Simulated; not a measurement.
# WCSe2: the cost of one run

Method: DFT PBE+D3(BJ), scalar-relativistic, plane waves, PAW.

6 further runs of the same task are left out: 6 set aside as unsound or not needed.

## Step 1: The structure to begin with

The structure is hexagonal, space group P6_3/mmc (No. 194). Conventional cell: a = 3.279 Å, b = 3.279 Å, c = 12.788 Å, α = 90.00°, β = 90.00°, γ = 120.00°. W (site symmetry -6m2) is surrounded by 6 Se at 2.53 Å. Se (site symmetry 3m) is surrounded by 3 W at 2.53 Å.

Coordinates:

```
W Se
1.0
     3.27902    0.00000    0.00000
    -1.63951    2.83972    0.00000
     0.00000    0.00000   12.78790
W Se
2 4
Cartesian
  0.0000 1.8931 3.1970
  1.6395 0.9466 9.5909
  0.0000 1.8931 7.9066
  1.6395 0.9466 1.5126
  0.0000 1.8931 11.2753
  1.6395 0.9466 4.8813
```

It is the result of an earlier relaxation at this level (volume 19.85 Å³/atom; gap on the mesh: 1.00 eV).

## Step 3: The grid

Atoms count from 1 in the order of the input.

C is moved over the surface cell; relaxed at each place: the height of the adsorbate's atoms and the top layer of the substrate; the origin of the map has the adsorbate above Se3.

- position of C4 along the first surface vector, from above Se3: 6 values from 0.000 to 0.833, periodic
- position of C4 along the second surface vector, from above Se3: 6 values from 0.000 to 0.833, periodic

Relaxed at each point: the height of the adsorbate's atoms and the top layer of the substrate. Points are written as (first, second).

The two vectors of the plane (Å): (3.285, 0.000, 0.000); (-1.643, 2.845, 0.000).

(The set-up runs are not shown.)

## Step 4: The run at (0/6, 2/6) of the map's two axes

Input file input.yaml:

```yaml
crystal:
  lattice:
    - [3.2854926884, 0.0, 0.0]
    - [-1.6427463442, 2.8453201321, 0.0]
    - [0.0, 0.0, 18.8693233336]
  atoms:
    - { symbol: Se, position: [0.3333333333, 0.6666666667, 0.2119842842] }
    - { symbol: W, position: [0.6666666667, 0.3333333333, 0.3012647336] }
    - { symbol: Se, position: [0.3333333333, 0.6666666667, 0.390545183] }
    - { symbol: C, position: [0.3333333333, 1.0, 0.4785624227], spin: 2.0 }
basis:
  ecutwfc: 420
kpoints:
  mp_grid: { grid: [9, 9, 1] }
hamiltonian:
  xc: pbe
  pseudopotentials: { kind: paw, paw: { folder: soft_1 } }
  dispersion: d3bj
scf:
  occupations: { method: gaussian, width: 0.05 }
output:
  forces: true
  eigenvalues: true
  populations: true
magnetization:
  spin_polarized: true
relax:
  adjacent_minimum: "off"
  f_tol: 0.025
  max_steps: 30
  constraints: [{ sites: [0, 1] }, { sites: [3], fix: xy }]
efield:
  axis: 3
  dipole_correction: true
  ramp_width: 0.04
```

Started as:

```console
$ dft run input.yaml --threads 1 --pin off --max-ram 3072MiB --backend cpu --events-out ev --progress --plain --runs-dir out
```

What time and memory should one allow on 1 thread of Arm Neoverse V1, shared host?

About 4.5 min, with a peak of 0.7 GiB.
